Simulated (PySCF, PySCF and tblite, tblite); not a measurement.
# C7H12O3S: conformers and averaged spectra, part 4 of 4

PySCF and tblite. Atoms count from 0.

## (14) Boltzmann average: properties at PBE0/6-31G*

Job settings and geometry (Å):

```
{"job": {"study": "conf", "smiles": "CC(=O)O[C@@H]1CCC[S@](=O)C1", "search": {"seed": 1475, "n_embed": 150, "ff_keep": 22, "window": 3.0, "nmax": 10, "temps": [220, 260, 298.15, 340, 380], "t_ref": 298.15, "order": 0.002}, "level": {"nmr": {"xc": "PBE0", "basis": "6-31G*"}}, "kind": "conf"}, "charge": 0, "multiplicity": 1}
C      3.111570    -0.532239    -0.542837
C      2.175058     0.535284    -0.056190
O      2.322992     1.721662    -0.196075
O      1.122127    -0.014092     0.556494
C      0.047900     0.841208     0.944350
C     -0.887686     0.006995     1.817735
C     -1.478775    -1.161893     1.033149
C     -2.373637    -0.690418    -0.093304
S     -1.367025     0.134120    -1.416146
O     -0.295049    -0.799989    -1.754689
C     -0.660633     1.418909    -0.275278
H      2.605660    -1.069776    -1.343455
H      4.026471    -0.083819    -0.916110
H      3.325679    -1.235488     0.256997
H      0.466808     1.679258     1.524304
H     -1.682129     0.650181     2.202243
H     -0.317058    -0.377061     2.664308
H     -2.042575    -1.807715     1.709956
H     -0.663786    -1.746758     0.600268
H     -3.118432     0.033568     0.231970
H     -2.870553    -1.529694    -0.578295
H      0.041243     2.003795    -0.869249
H     -1.492920     2.050946     0.026080
```

Log:

```text
conformer  sym    E(xTB)   E(DFT)   G(298.15 K)  weight  dipole/D
    1     C1      0.309    1.474    0.663   0.1971    3.230
    2     C1      0.448    1.638    0.758   0.1678    4.889
    3     C1      0.000    0.000    0.000   0.6032    3.787
    4     C1      0.600    3.198    2.732   0.0060    4.662
    5     C1      1.391    2.307    1.960   0.0221    2.555
    6     C1      1.786    2.886    3.050   0.0035    4.425
    7     C1      2.943    5.577    4.705   0.0002    4.108
    8     C1      3.001    5.639    4.821   0.0002    2.666

mean shielding (ppm) by class
class atoms           220 K      260 K   298.15 K      340 K      380 K
  0 C  0            174.748      174.8    174.841    174.877    174.903
  1 C  1             34.518     34.693     34.834     34.958     35.049
  2 O  2            -63.325    -63.165     -63.02    -62.884     -62.78
  3 O  3             140.64    139.426    138.429    137.538     136.86
  4 C  4            130.169    130.249    130.309    130.356    130.386
  5 C  5            164.144    164.128    164.126    164.135    164.152
  6 C  6            181.914    181.428    181.038    180.698    180.445
  7 C  7            145.013    144.512    144.112    143.768    143.518
  8 S  8            248.045    246.191    244.709    243.416    242.458
  9 O  9            304.311    302.436    300.919    299.582     298.58
 10 C  10           147.372    146.099    145.076    144.183    143.522
 11 H  11,12,13        30.4      30.41     30.419     30.427     30.432
 12 H  14            27.247     27.279     27.305     27.329     27.347
 13 H  15            30.655     30.626     30.604     30.585     30.572
 14 H  16            30.418     30.465     30.499     30.526     30.542
 15 H  17            30.819     30.826     30.833      30.84     30.846
 16 H  18            29.232     29.372     29.486     29.587     29.662
 17 H  19            30.156     30.073     30.006     29.948     29.904
 18 H  20             29.77     29.798     29.819     29.838     29.851
 19 H  21            28.864     28.984     29.081     29.165     29.227
 20 H  22             30.49     30.331     30.203      30.09     30.007
```

Run time: 5.6 min. Hardware: 1 thread of Arm Neoverse V1, shared host. This counts the runs that the step sums up.

The search (ETKDG and KDG, MMFF94s, GFN2-xTB) embedded 150 structures, kept 18 distinct ones after the force field and 16 after xTB; 8 were carried on (window 3.0 kcal/mol at the search's own energies). Energies: PBE0/6-31G* with D3(BJ).

The conformers at 298 K:

| no. | group | mirror pair | ΔE xTB | ΔE DFT | ΔG | weight (%) | μ (D) | O2–C1–O3–C4 (°) | C1–O3–C4–C5 (°) | A, B, C (GHz) |
| --- | --- | --- | --- | --- | --- | --- | --- | --- | --- | --- |
| 1 | C1 | no | 0.31 | 1.47 | 0.66 | 19.7 | 3.23 | 1 | -85 | 2.14, 0.50, 0.44 |
| 2 | C1 | no | 0.45 | 1.64 | 0.76 | 16.8 | 4.89 | 0 | -152 | 1.86, 0.54, 0.46 |
| 3 | C1 | no | 0.00 | 0.00 | 0.00 | 60.3 | 3.79 | 7 | -170 | 1.55, 0.78, 0.69 |
| 4 | C1 | no | 0.60 | 3.20 | 2.73 | 0.6 | 4.66 | 0 | 64 | 1.94, 0.56, 0.50 |
| 5 | C1 | no | 1.39 | 2.31 | 1.96 | 2.2 | 2.56 | 0 | -82 | 1.70, 0.68, 0.60 |
| 6 | C1 | no | 1.79 | 2.89 | 3.05 | 0.4 | 4.42 | 9 | -167 | 1.43, 0.86, 0.70 |
| 7 | C1 | no | 2.94 | 5.58 | 4.71 | 0.0 | 4.11 | 0 | -153 | 1.97, 0.54, 0.47 |
| 8 | C1 | no | 3.00 | 5.64 | 4.82 | 0.0 | 2.67 | 0 | -84 | 2.23, 0.50, 0.46 |

Energies in kcal/mol. ΔG holds xTB vibrations and rotation, symmetry numbers and mirror pairs.

Weights (%) by temperature:

```csv
no.,220 K,260 K,298 K,340 K,380 K
3,77.5,68.1,60.3,53.3,47.9
1,12.1,16.4,19.7,22.4,24.1
2,9.4,13.5,16.8,19.6,21.7
5,0.8,1.5,2.2,3.0,3.7
4,0.1,0.3,0.6,1.0,1.5
6,0.1,0.2,0.4,0.6,0.8
```

Other ways of weighting, at the same temperature:

```
                                  scheme    3    1   2   5   4   6  mean μ (D)
                         DFT free energy   60   20  17   2   1   0        3.84
            DFT energy, symmetry counted   85    7   5   2   0   1        3.79
                        DFT energy alone   85    7   5   2   0   1        3.79
            xTB energy, symmetry counted   39   23  18   4  14   2        3.95
                         xTB free energy   15   36  32   3  12   1        4.02
                   lowest conformer only  100    0   0   0   0   0        3.79
                           equal weights   12   12  12  12  12  12        3.79
conformers found from three starts alone    0  100   0   0   0   0        3.23
```

Shifts against references run at the same level (17O H2O 326.0, 13C TMS 196.4, 1H TMS 32.41 ppm of shielding), by class of atoms, at 298 K:

| atoms | environment | no. 3 | no. 1 | no. 2 | average |
| --- | --- | --- | --- | --- | --- |
| C1 | ester carbonyl carbon | 162.3 | 160.4 | 160.3 | 161.6 |
| C4 | sp3 CH bonded to O | 66.4 | 65.6 | 65.3 | 66.1 |
| C7 | sp3 CH2 bonded to S | 50.1 | 56.0 | 55.8 | 52.3 |
| C10 | sp3 CH2 bonded to S | 45.8 | 60.3 | 60.3 | 51.3 |
| C5 | sp3 CH2 in a ring | 32.2 | 32.8 | 32.4 | 32.3 |
| C0 | methyl carbon α to a carbonyl | 21.8 | 21.2 | 21.2 | 21.5 |
| C6 | sp3 CH2 in a ring | 13.2 | 18.8 | 19.1 | 15.3 |
| H14 | hydrogen on an sp3 CH bonded to O | 5.24 | 4.84 | 4.91 | 5.11 |
| H21 | hydrogen on an sp3 CH2 bonded to S | 3.84 | 2.64 | 2.34 | 3.33 |
| H18 | hydrogen on an sp3 CH2 in a ring | 3.53 | 1.90 | 1.97 | 2.93 |
| H20 | hydrogen on an sp3 CH2 bonded to S | 2.71 | 2.40 | 2.38 | 2.59 |
| H19 | hydrogen on an sp3 CH2 bonded to S | 2.05 | 3.00 | 2.99 | 2.41 |
| H22 | hydrogen on an sp3 CH2 bonded to S | 1.53 | 3.19 | 3.52 | 2.21 |
| H11, H12, H13 | hydrogen on a methyl carbon α to a carbonyl | 2.04 | 1.91 | 1.91 | 1.99 |
| H16 | hydrogen on an sp3 CH2 in a ring | 2.12 | 1.35 | 1.70 | 1.91 |
| H15 | hydrogen on an sp3 CH2 in a ring | 1.68 | 2.23 | 1.83 | 1.81 |
| H17 | hydrogen on an sp3 CH2 in a ring | 1.61 | 1.55 | 1.52 | 1.58 |
| O2 | ester carbonyl oxygen | 389.6 | 388.8 | 388.7 | 389.0 |
| O3 | ester alkoxy oxygen | 182.4 | 195.3 | 195.5 | 187.5 |
| O9 | S=O oxygen | 17.0 | 39.1 | 37.2 | 25.0 |
| S8 | sulfoxide sulfur | 253 (σ) | 230 (σ) | 232 (σ) | 245 (σ) |

Effective distances for nuclear Overhauser effects, ⟨r⁻⁶⟩^(−1/6) over all pairs of two classes (Å): H15···H16 1.77; H17···H18 1.77; H19···H20 1.78; H21···H22 1.78; H14···H15 2.48; H14···H22 2.50; H16···H18 2.50; H15···H17 2.52.

## (15) Summary of results

The summary covers parts 1 to 4.

```
                         quantity                                                           value
                       conformers             8; the first in weight is no. 3 (C1), 60 % at 298 K
          root-mean-square dipole                                                          3.88 D
averaged 13C shifts (PBE0/6-31G*)                   161.6, 66.1, 52.3, 51.3, 32.3, 21.5, 15.3 ppm
 averaged 1H shifts (PBE0/6-31G*)  5.11, 3.33, 2.93, 2.59, 2.41, 2.21, 1.99, 1.91, 1.81, 1.58 ppm
```

In words: Conformer 3 leads with 60 % at 298 K, and its share goes from 77 % at 220 K to 48 % at 380 K. Among conformers over 5 %, H22 differs by 1.99 ppm, while the average moves by 0.48 ppm from 220 to 380 K. Conformers 1, 2, 4 (37 % of the weight) have an imaginary mode: no true minimum, yet counted in the averages.
